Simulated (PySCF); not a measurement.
# CH₆Ge: NMR shieldings, spin-spin couplings, relativistic core levels

Aim: compute the NMR shieldings, spin-spin couplings, relativistic core levels of CH₆Ge (`[CH3][GeH3]`).

Computed with PySCF 2.14.0 and routines of our own; the level stands in each step. Atoms count from 0.

### 1 The starting structure

8 atoms, charge 0, multiplicity 1; geometry from: GFN2-xTB.

### 2 Optimising the geometry at PBE0-D3(BJ)/def2-SVP

The job: settings as JSON, then the geometry in Å.

```
{"job": {"xc": "PBE0", "basis": "def2-SVP", "d3": "d3bj", "grid": 1, "maxiter": 30, "kind": "geom"}, "charge": 0, "multiplicity": 1}
C     -1.035733    -0.060560     0.033821
Ge     0.918074     0.056066    -0.035387
H     -1.465379     0.081052    -0.955003
H     -1.444500     0.701195     0.693350
H     -1.350925    -1.032937     0.404522
H      1.525846    -0.140368     1.315372
H      1.493885    -0.983199    -0.941323
H      1.367791     1.388163    -0.539917
```

Started as:

```
$ OMP_NUM_THREADS=1 python heavy_run.py task.json out
```

This one command runs all jobs of the session in turn.

The log of the run:

```text
step   0  E = -2118.10208542  max force = 0.016706
step   1  E = -2118.10466999  max force = 0.004243
step   2  E = -2118.10484994  max force = 0.000554
step   3  E = -2118.10485087  max force = 0.000140
optimisation converged
```

Wall time 6.8 s (1 thread of Arm Neoverse V2, shared host); peak memory 0.33 GiB.

Step by step:

```csv
step,energy from step 0 (eV),largest force component (eV/Å)
0,0.0000,0.8591
1,-0.0703,0.2182
2,-0.0752,0.0285
3,-0.0753,0.0072
```

Close pairs (by a distance rule), those that changed most:

```csv
bond,before (Å),after (Å),change (Å)
Ge1–H7,1.494,1.541,+0.048
Ge1–H6,1.494,1.542,+0.047
Ge1–H5,1.494,1.542,+0.047
C0–H4,1.087,1.099,+0.012
C0–H3,1.087,1.099,+0.012
C0–H2,1.087,1.099,+0.012
C0–Ge1,1.959,1.953,-0.006
```

The next job starts from the end point, and lists it.

```csv
at the end point,value
point group (found at 0.08 Å tolerance),C3v
"rotational constants (GHz, main isotopes)","53.087, 8.592, 8.592"
dipole moment (D),0.73
```

### 3 NMR shieldings: PBE/pcJ-1 Ge:dyall-v2z, spin–orbit

The job: settings as JSON, then the geometry in Å.

```
{"job": {"kind": "hnmr", "xc": "PBE", "basis": {"default": "pcJ-1", "Ge": "dyall-v2z"}, "rel": "so"}, "charge": 0, "multiplicity": 1}
C     -0.720613     0.076182     0.009683
Ge     1.226947     0.192893    -0.066033
H     -1.152288     0.220493    -0.991160
H     -1.125618     0.848485     0.679240
H     -1.031366    -0.909395     0.385011
H      1.833727    -0.013255     1.336006
H      1.793538    -0.887506    -1.008395
H      1.663495     1.575817    -0.588653
```

With the program's defaults for keys left out, this is: PBE/pcJ-1 Ge:dyall-v2z GIAO NMR shielding, X2C with spin-orbit coupling, screened-nuclear two-electron part, Gaussian nuclei, gas phase.

The log of the run:

```text
spin-free SCF
coarse grid: 27432 points
cycle   1  E = -2140.1496785397  dE = -1.947e-01  |g| = 6.698e-01  |ddm| = 1.952e+00
cycle   2  E = -2140.0407696013  dE =  1.089e-01  |g| = 1.115e+00  |ddm| = 9.094e-01
cycle   3  E = -2140.2066471278  dE = -1.659e-01  |g| = 3.651e-02  |ddm| = 6.237e-01
cycle   4  E = -2140.2068792369  dE = -2.321e-04  |g| = 2.768e-02  |ddm| = 6.967e-02
cycle   5  E = -2140.2070823966  dE = -2.032e-04  |g| = 1.044e-02  |ddm| = 3.106e-02
cycle   6  E = -2140.2071053953  dE = -2.300e-05  |g| = 1.860e-03  |ddm| = 7.057e-03
cycle   7  E = -2140.2071057941  dE = -3.988e-07  |g| = 9.495e-05  |ddm| = 1.164e-03
final grid: 56480 points
cycle   8  E = -2140.2072587357  dE = -1.132e-07  |g| = 8.590e-04  |ddm| = 6.681e-04
cycle   9  E = -2140.2072587283  dE =  7.351e-09  |g| = 2.653e-04  |ddm| = 2.908e-04
cycle  10  E = -2140.2072587175  dE =  1.087e-08  |g| = 3.821e-04  |ddm| = 3.944e-04
cycle  11  E = -2140.2072587403  dE = -2.284e-08  |g| = 1.550e-05  |ddm| = 2.157e-04
cycle  12  E = -2140.2072587404  dE = -6.548e-11  |g| = 6.974e-06  |ddm| = 2.050e-05
converged SCF energy = -2140.2072587404
two-component SCF
cycle   1  E = -2140.1699048345  dE = -2.140e+03  |FDS-SDF| = 1.505e+01
cycle   2  E = -2140.2503520129  dE = -8.045e-02  |FDS-SDF| = 4.765e-03
cycle   3  E = -2140.2503520049  dE =  8.013e-09  |FDS-SDF| = 1.713e-03
cycle   4  E = -2140.2503519848  dE =  2.010e-08  |FDS-SDF| = 1.597e-03
cycle   5  E = -2140.2503521116  dE = -1.268e-07  |FDS-SDF| = 6.504e-05
cycle   6  E = -2140.2503521117  dE = -1.851e-10  |FDS-SDF| = 2.279e-05
converged, E = -2140.2503521117

Field gradients (au) and densities at the nuclei (bohr^-3)
atom        Vxx        Vyy        Vzz        centre      nuclear mean
  0 C     -0.0128    -0.0128     0.0256        126.030        126.028
  1 Ge     0.0058     0.0066    -0.0124      29280.119      29250.649
  2 H     -0.1438    -0.1463     0.2901          0.473          0.473
  3 H     -0.1439    -0.1463     0.2902          0.473          0.473
  4 H     -0.1439    -0.1463     0.2901          0.473          0.473
  5 H     -0.0664    -0.0676     0.1341          0.416          0.416
  6 H     -0.0665    -0.0676     0.1341          0.416          0.416
  7 H     -0.0665    -0.0677     0.1341          0.416          0.416
without picture change
  1 Ge                          -0.0123                     45069.261

Core orbital energies (eV)
atom   shell        mean    spread
  1 Ge 1s       -10948.140   0.000
  1 Ge 2s        -1369.402   0.000
  1 Ge 3s         -167.375   0.000
  1 Ge 4s          -14.609   0.000
  1 Ge 2p1/2     -1217.690   0.000
  1 Ge 2p3/2     -1186.188   0.004
  1 Ge 3p1/2      -117.427   0.000
  1 Ge 3p3/2      -113.177   0.007
  1 Ge 3d3/2       -28.740   0.003
  1 Ge 3d5/2       -28.179   0.055

Shielding tensors (ppm)
atom      isotropic    diamagn.    paramagn.     s11        s22        s33       span
  0 C       188.96      248.50      -59.53     188.73     188.73     189.44       0.71
  1 Ge     1715.47     2650.64     -935.17    1661.11    1661.44    1823.86     162.75
  2 H        30.82       29.52        1.31      25.74      28.11      38.62      12.87
  3 H        30.83       29.49        1.34      25.75      28.11      38.62      12.87
  4 H        30.83       29.63        1.20      25.75      28.11      38.62      12.87
  5 H        27.38       27.76       -0.38      21.69      22.58      37.86      16.16
  6 H        27.38       27.78       -0.40      21.69      22.58      37.86      16.17
  7 H        27.38       27.70       -0.32      21.70      22.58      37.86      16.17
```

Wall time 16 s (1 thread of Arm Neoverse V2, shared host); peak memory 0.85 GiB.

Key values:

```csv
quantity,value
energy from spin-orbit coupling,-0.0431 Eh
```

### 4 Spin-spin couplings: PBE/pcJ-1 Ge:dyall-v2z, spin–orbit

Settings changed since step 3:

```diff
@@ -1,2 +1,2 @@
-{"job": {"kind": "hnmr", "xc": "PBE", "basis": {"default": "pcJ-1", "Ge": "dyall-v2z"}, "rel": "so"}, "charge": 0, "multiplicity": 1}
+{"job": {"kind": "hj", "xc": "PBE", "basis": {"default": "pcJ-1", "Ge": "dyall-v2z"}, "rel": "so", "atoms": [1]}, "charge": 0, "multiplicity": 1}
 C     -0.720613     0.076182     0.009683
```

Level: PBE/pcJ-1 Ge:dyall-v2z indirect spin-spin coupling, X2C with spin-orbit coupling, screened-nuclear two-electron part, Gaussian nuclei, gas phase.

The log of the run:

```text
spin-free SCF
coarse grid: 27432 points
cycle   1  E = -2140.1496785397  dE = -1.947e-01  |g| = 6.698e-01  |ddm| = 1.952e+00
cycle   2  E = -2140.0407696013  dE =  1.089e-01  |g| = 1.115e+00  |ddm| = 9.094e-01
cycle   3  E = -2140.2066471278  dE = -1.659e-01  |g| = 3.651e-02  |ddm| = 6.237e-01
cycle   4  E = -2140.2068792369  dE = -2.321e-04  |g| = 2.768e-02  |ddm| = 6.967e-02
cycle   5  E = -2140.2070823966  dE = -2.032e-04  |g| = 1.044e-02  |ddm| = 3.106e-02
cycle   6  E = -2140.2071053953  dE = -2.300e-05  |g| = 1.860e-03  |ddm| = 7.057e-03
cycle   7  E = -2140.2071057941  dE = -3.988e-07  |g| = 9.495e-05  |ddm| = 1.164e-03
final grid: 56480 points
cycle   8  E = -2140.2072587357  dE = -1.132e-07  |g| = 8.590e-04  |ddm| = 6.681e-04
cycle   9  E = -2140.2072587283  dE =  7.351e-09  |g| = 2.653e-04  |ddm| = 2.908e-04
cycle  10  E = -2140.2072587175  dE =  1.087e-08  |g| = 3.821e-04  |ddm| = 3.944e-04
cycle  11  E = -2140.2072587403  dE = -2.284e-08  |g| = 1.550e-05  |ddm| = 2.157e-04
cycle  12  E = -2140.2072587404  dE = -6.548e-11  |g| = 6.974e-06  |ddm| = 2.050e-05
converged SCF energy = -2140.2072587404
two-component SCF
cycle   1  E = -2140.1699048345  dE = -2.140e+03  |FDS-SDF| = 1.505e+01
cycle   2  E = -2140.2503520129  dE = -8.045e-02  |FDS-SDF| = 4.765e-03
cycle   3  E = -2140.2503520049  dE =  8.013e-09  |FDS-SDF| = 1.713e-03
cycle   4  E = -2140.2503519848  dE =  2.010e-08  |FDS-SDF| = 1.597e-03
cycle   5  E = -2140.2503521116  dE = -1.268e-07  |FDS-SDF| = 6.504e-05
cycle   6  E = -2140.2503521117  dE = -1.851e-10  |FDS-SDF| = 2.279e-05
converged, E = -2140.2503521117

Indirect spin-spin couplings
  i        j     bonds      J/Hz   K/1e19 T2/J   anisotropy/Hz
  1  73Ge   0  13C    1      -12.26      115.98       -28.6
  1  73Ge   2   1H    2        1.83       -4.34        -2.9
  1  73Ge   3   1H    2        1.82       -4.34        -2.9
  1  73Ge   4   1H    2        1.82       -4.34        -2.9
  1  73Ge   5   1H    1      -84.73      201.60       -17.4
  1  73Ge   6   1H    1      -84.73      201.59       -17.4
  1  73Ge   7   1H    1      -84.73      201.60       -17.4
```

Wall time 13 s (1 thread of Arm Neoverse V2, shared host); peak memory 0.58 GiB.

From this job:

```csv
quantity,value
energy from spin-orbit coupling,-0.0431 Eh
```

### 5 Relativistic core levels: PBE/pcJ-1 Ge:dyall-v2z, spin–orbit

Settings changed since step 4:

```diff
@@ -1,2 +1,2 @@
-{"job": {"kind": "hj", "xc": "PBE", "basis": {"default": "pcJ-1", "Ge": "dyall-v2z"}, "rel": "so", "atoms": [1]}, "charge": 0, "multiplicity": 1}
+{"job": {"kind": "hxps", "xc": "PBE", "basis": {"default": "pcJ-1", "Ge": "dyall-v2z"}, "rel": "so", "holes": [[1, "3d"]]}, "charge": 0, "multiplicity": 1}
 C     -0.720613     0.076182     0.009683
```

With the program's defaults for keys left out, this is: PBE/pcJ-1 Ge:dyall-v2z core ionisation, delta-SCF with one localised hole, X2C with spin-orbit coupling, screened-nuclear two-electron part, Gaussian nuclei, gas phase.

The log of the run:

```text
spin-free SCF
coarse grid: 27432 points
cycle   1  E = -2140.1496785397  dE = -1.947e-01  |g| = 6.698e-01  |ddm| = 1.952e+00
cycle   2  E = -2140.0407696013  dE =  1.089e-01  |g| = 1.115e+00  |ddm| = 9.094e-01
cycle   3  E = -2140.2066471278  dE = -1.659e-01  |g| = 3.651e-02  |ddm| = 6.237e-01
cycle   4  E = -2140.2068792369  dE = -2.321e-04  |g| = 2.768e-02  |ddm| = 6.967e-02
cycle   5  E = -2140.2070823966  dE = -2.032e-04  |g| = 1.044e-02  |ddm| = 3.106e-02
cycle   6  E = -2140.2071053953  dE = -2.300e-05  |g| = 1.860e-03  |ddm| = 7.057e-03
cycle   7  E = -2140.2071057941  dE = -3.988e-07  |g| = 9.495e-05  |ddm| = 1.164e-03
final grid: 56480 points
cycle   8  E = -2140.2072587357  dE = -1.132e-07  |g| = 8.590e-04  |ddm| = 6.681e-04
cycle   9  E = -2140.2072587283  dE =  7.351e-09  |g| = 2.653e-04  |ddm| = 2.908e-04
cycle  10  E = -2140.2072587175  dE =  1.087e-08  |g| = 3.821e-04  |ddm| = 3.944e-04
cycle  11  E = -2140.2072587403  dE = -2.284e-08  |g| = 1.550e-05  |ddm| = 2.157e-04
cycle  12  E = -2140.2072587404  dE = -6.548e-11  |g| = 6.974e-06  |ddm| = 2.050e-05
converged SCF energy = -2140.2072587404
two-component SCF
cycle   1  E = -2140.1699048345  dE = -2.140e+03  |FDS-SDF| = 1.505e+01
cycle   2  E = -2140.2503520129  dE = -8.045e-02  |FDS-SDF| = 4.765e-03
cycle   3  E = -2140.2503520049  dE =  8.013e-09  |FDS-SDF| = 1.713e-03
cycle   4  E = -2140.2503519848  dE =  2.010e-08  |FDS-SDF| = 1.597e-03
cycle   5  E = -2140.2503521116  dE = -1.268e-07  |FDS-SDF| = 6.504e-05
cycle   6  E = -2140.2503521117  dE = -1.851e-10  |FDS-SDF| = 2.279e-05
converged, E = -2140.2503521117

Field gradients (au) and densities at the nuclei (bohr^-3)
atom        Vxx        Vyy        Vzz        centre      nuclear mean
  0 C     -0.0128    -0.0128     0.0256        126.030        126.028
  1 Ge     0.0058     0.0066    -0.0124      29280.119      29250.649
  2 H     -0.1438    -0.1463     0.2901          0.473          0.473
  3 H     -0.1439    -0.1463     0.2902          0.473          0.473
  4 H     -0.1439    -0.1463     0.2901          0.473          0.473
  5 H     -0.0664    -0.0676     0.1341          0.416          0.416
  6 H     -0.0665    -0.0676     0.1341          0.416          0.416
  7 H     -0.0665    -0.0677     0.1341          0.416          0.416
without picture change
  1 Ge                          -0.0123                     45069.261

Core orbital energies (eV)
atom   shell        mean    spread
  1 Ge 1s       -10948.140   0.000
  1 Ge 2s        -1369.402   0.000
  1 Ge 3s         -167.375   0.000
  1 Ge 4s          -14.609   0.000
  1 Ge 2p1/2     -1217.690   0.000
  1 Ge 2p3/2     -1186.188   0.004
  1 Ge 3p1/2      -117.427   0.000
  1 Ge 3p3/2      -113.177   0.007
  1 Ge 3d3/2       -28.740   0.003
  1 Ge 3d5/2       -28.179   0.055

hole in 3d5/2 of atom 1
cycle   1  E = -2138.6032406901  dE = -2.139e+03  |FDS-SDF| = 1.819e+00
cycle   2  E = -2138.3548416057  dE =  2.484e-01  |FDS-SDF| = 2.819e+00
cycle   3  E = -2138.8967575468  dE = -5.419e-01  |FDS-SDF| = 1.851e-01
cycle   4  E = -2138.8984980840  dE = -1.741e-03  |FDS-SDF| = 9.569e-02
cycle   5  E = -2138.9008348270  dE = -2.337e-03  |FDS-SDF| = 1.577e-02
cycle   6  E = -2138.9008999713  dE = -6.514e-05  |FDS-SDF| = 2.768e-03
cycle   7  E = -2138.9009019184  dE = -1.947e-06  |FDS-SDF| = 3.640e-04
cycle   8  E = -2138.9009019192  dE = -7.749e-10  |FDS-SDF| = 1.026e-04
converged, E = -2138.9009019192

Core binding energies (eV)
atom   line    delta-SCF   -orbital   splitting
  1 Ge 3d5/2        None      28.18     0.561
```

Wall time 11 s (1 thread of Arm Neoverse V2, shared host); peak memory 0.58 GiB.

Numbers from the part that failed are no properties of the molecule.

### 6 NMR shieldings: PBE/pcJ-1 Ge:dyall-v2z, non-relativistic

Settings changed since step 5:

```diff
@@ -1,2 +1,2 @@
-{"job": {"kind": "hxps", "xc": "PBE", "basis": {"default": "pcJ-1", "Ge": "dyall-v2z"}, "rel": "so", "holes": [[1, "3d"]]}, "charge": 0, "multiplicity": 1}
+{"job": {"kind": "hnmr", "xc": "PBE", "basis": {"default": "pcJ-1", "Ge": "dyall-v2z"}, "rel": "nr"}, "charge": 0, "multiplicity": 1}
 C     -0.720613     0.076182     0.009683
```

Method: PBE/pcJ-1 Ge:dyall-v2z GIAO NMR shielding, non-relativistic, Gaussian nuclei, gas phase.

The log of the run:

```text
non-relativistic SCF
coarse grid: 27432 points
cycle   1  E = -2118.2418202290  dE = -1.299e+01  |g| = 2.208e+00  |ddm| = 1.996e+00
cycle   2  E = -2118.0653220392  dE =  1.765e-01  |g| = 1.991e+00  |ddm| = 1.030e+00
cycle   3  E = -2118.2922056337  dE = -2.269e-01  |g| = 7.942e-01  |ddm| = 9.760e-01
cycle   4  E = -2118.3472708580  dE = -5.507e-02  |g| = 7.511e-02  |ddm| = 3.608e-01
cycle   5  E = -2118.3483653346  dE = -1.094e-03  |g| = 3.917e-02  |ddm| = 8.411e-02
cycle   6  E = -2118.3487162813  dE = -3.509e-04  |g| = 5.018e-03  |ddm| = 2.878e-02
cycle   7  E = -2118.3487205453  dE = -4.264e-06  |g| = 7.394e-04  |ddm| = 5.315e-03
final grid: 56480 points
cycle   8  E = -2118.3487195875  dE =  3.184e-08  |g| = 1.067e-03  |ddm| = 2.067e-03
cycle   9  E = -2118.3487193823  dE =  2.052e-07  |g| = 2.027e-03  |ddm| = 2.225e-03
cycle  10  E = -2118.3487198120  dE = -4.297e-07  |g| = 2.052e-04  |ddm| = 9.436e-04
cycle  11  E = -2118.3487198262  dE = -1.417e-08  |g| = 1.369e-05  |ddm| = 2.727e-04
cycle  12  E = -2118.3487198262  dE = -3.956e-11  |g| = 7.532e-06  |ddm| = 1.695e-05
converged SCF energy = -2118.3487198262
check of the scalar solution
cycle   1  E = -2118.3487198262  dE = -2.118e+03  |FDS-SDF| = 7.532e-06
cycle   2  E = -2118.3487198262  dE =  3.956e-11  |FDS-SDF| = 1.330e-05
converged, E = -2118.3487198262

Field gradients (au) and densities at the nuclei (bohr^-3)
atom        Vxx        Vyy        Vzz        centre      nuclear mean
  0 C     -0.0077    -0.0077     0.0154        125.448        125.445
  1 Ge     0.0058     0.0066    -0.0124      22244.723      22230.869
  2 H     -0.1439    -0.1465     0.2904          0.473          0.473
  3 H     -0.1439    -0.1466     0.2905          0.473          0.473
  4 H     -0.1439    -0.1466     0.2904          0.473          0.473
  5 H     -0.0682    -0.0693     0.1375          0.418          0.418
  6 H     -0.0682    -0.0693     0.1375          0.418          0.418
  7 H     -0.0682    -0.0693     0.1375          0.418          0.418

Core orbital energies (eV)
atom   shell        mean    spread
  1 Ge 1s       -10801.736   0.000
  1 Ge 2s        -1335.899   0.000
  1 Ge 3s         -161.919   0.000
  1 Ge 4s          -14.410   0.000
  1 Ge 2p        -1189.174   0.006
  1 Ge 3p         -113.354   0.011
  1 Ge 3d          -29.193   0.082

Shielding tensors (ppm)
atom      isotropic    diamagn.    paramagn.     s11        s22        s33       span
  0 C       188.42      249.42      -61.01     188.23     188.51     188.51       0.28
  1 Ge     1525.45     2757.10    -1231.66    1472.52    1472.84    1630.98     158.47
  2 H        30.99       29.53        1.47      25.93      28.22      38.83      12.90
  3 H        30.99       29.49        1.50      25.93      28.21      38.83      12.90
  4 H        30.99       29.63        1.36      25.93      28.21      38.83      12.90
  5 H        27.30       28.03       -0.73      21.39      22.40      38.12      16.73
  6 H        27.30       28.05       -0.74      21.39      22.40      38.12      16.73
  7 H        27.31       27.98       -0.67      21.39      22.40      38.12      16.73
```

It took 5.4 s on 1 thread of Arm Neoverse V2, shared host; peak memory 0.85 GiB.

### 7 Spin-spin couplings: PBE/pcJ-1 Ge:dyall-v2z, non-relativistic

Settings changed since step 6:

```diff
@@ -1,2 +1,2 @@
-{"job": {"kind": "hnmr", "xc": "PBE", "basis": {"default": "pcJ-1", "Ge": "dyall-v2z"}, "rel": "nr"}, "charge": 0, "multiplicity": 1}
+{"job": {"kind": "hj", "xc": "PBE", "basis": {"default": "pcJ-1", "Ge": "dyall-v2z"}, "rel": "nr", "atoms": [1]}, "charge": 0, "multiplicity": 1}
 C     -0.720613     0.076182     0.009683
```

With the program's defaults for keys left out, this is: PBE/pcJ-1 Ge:dyall-v2z indirect spin-spin coupling, non-relativistic, Gaussian nuclei, gas phase.

The log of the run:

```text
non-relativistic SCF
coarse grid: 27432 points
cycle   1  E = -2118.2418202290  dE = -1.299e+01  |g| = 2.208e+00  |ddm| = 1.996e+00
cycle   2  E = -2118.0653220392  dE =  1.765e-01  |g| = 1.991e+00  |ddm| = 1.030e+00
cycle   3  E = -2118.2922056337  dE = -2.269e-01  |g| = 7.942e-01  |ddm| = 9.760e-01
cycle   4  E = -2118.3472708580  dE = -5.507e-02  |g| = 7.511e-02  |ddm| = 3.608e-01
cycle   5  E = -2118.3483653346  dE = -1.094e-03  |g| = 3.917e-02  |ddm| = 8.411e-02
cycle   6  E = -2118.3487162813  dE = -3.509e-04  |g| = 5.018e-03  |ddm| = 2.878e-02
cycle   7  E = -2118.3487205453  dE = -4.264e-06  |g| = 7.394e-04  |ddm| = 5.315e-03
final grid: 56480 points
cycle   8  E = -2118.3487195875  dE =  3.184e-08  |g| = 1.067e-03  |ddm| = 2.067e-03
cycle   9  E = -2118.3487193823  dE =  2.052e-07  |g| = 2.027e-03  |ddm| = 2.225e-03
cycle  10  E = -2118.3487198120  dE = -4.297e-07  |g| = 2.052e-04  |ddm| = 9.436e-04
cycle  11  E = -2118.3487198262  dE = -1.417e-08  |g| = 1.369e-05  |ddm| = 2.727e-04
cycle  12  E = -2118.3487198262  dE = -3.956e-11  |g| = 7.532e-06  |ddm| = 1.695e-05
converged SCF energy = -2118.3487198262
two-component SCF
cycle   1  E = -2118.3487198262  dE = -2.118e+03  |FDS-SDF| = 7.532e-06
cycle   2  E = -2118.3487198262  dE = -6.366e-12  |FDS-SDF| = 1.330e-05
converged, E = -2118.3487198262

Indirect spin-spin couplings
  i        j     bonds      J/Hz   K/1e19 T2/J   anisotropy/Hz
  1  73Ge   0  13C    1      -12.26      115.99       -25.6
  1  73Ge   2   1H    2        1.87       -4.45        -2.6
  1  73Ge   3   1H    2        1.87       -4.44        -2.6
  1  73Ge   4   1H    2        1.87       -4.45        -2.6
  1  73Ge   5   1H    1      -77.39      184.14       -13.9
  1  73Ge   6   1H    1      -77.39      184.14       -13.9
  1  73Ge   7   1H    1      -77.39      184.14       -13.9
```

Run time: 5.7 s. Hardware: 1 thread of Arm Neoverse V2, shared host; peak memory 0.59 GiB.

[end of part 1 of 2]
